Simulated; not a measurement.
# TiOs: the cost of one run

Program: an electronic-structure code. Level of theory: DFT PBEsol, scalar-relativistic, plane waves, PAW. These are calculated values, not measurements.

1 further run of the same task is left out (set aside as unsound or not needed). Runs told in other sessions of the task aren't counted.

**1. The starting structure**

Symmetry: Pm-3m, No. 221, cubic system. The conventional cell has a = 3.224 Å, b = 3.224 Å, c = 3.224 Å, α = 90.00°, β = 90.00°, γ = 90.00°. Hf (site symmetry m-3m) has 8 Os at 2.79 Å in its first shell of neighbours. Around Os (site symmetry m-3m) lie 8 Hf at 2.79 Å.

Coordinates:

```xyz
2
Lattice="3.2241 0.0000 0.0000 0.0000 3.2241 0.0000 0.0000 0.0000 3.2241" Properties=species:S:1:pos:R:3 pbc="T T T"
Hf    0.0000    0.0000    0.0000
Os    1.6121    1.6121    1.6121
```

It is the result of an earlier relaxation at this level (volume 16.76 Å³/atom; gap on the mesh: none (metal)).

**2. Swap Hf → Ti**

TiOs starts from the relaxed positions of HfOs, with all lengths scaled by 0.967, a guess from tabulated radii.

**3. A first look at the start (TiOs)**

Contents of input.yaml:

```yaml
crystal:
  lattice:
    - [3.118861816, 0.0, 0.0]
    - [0.0, 3.118861816, 0.0]
    - [0.0, 0.0, 3.118861816]
  atoms:
    - { symbol: Ti, position: [0.0, 0.0, 0.0] }
    - { symbol: Os, position: [0.5, 0.5, 0.5] }
basis:
  ecutwfc: 420
kpoints:
  mp_grid: { grid: [6, 6, 6] }
hamiltonian:
  xc: pbesol
scf:
  occupations: { method: gaussian, width: 0.1 }
output:
  forces: true
  stress: true
  eigenvalues: true
```

Run with:

```sh
$ dft run input.yaml --threads 1 --pin off --max-ram 2560MiB --backend cpu --events-out ev --progress --plain --runs-dir out
```

Q: Estimate wall time and peak memory on 1 thread of Arm Neoverse V1, shared host.

About 1.1 s, with a peak of 0.28 GiB.
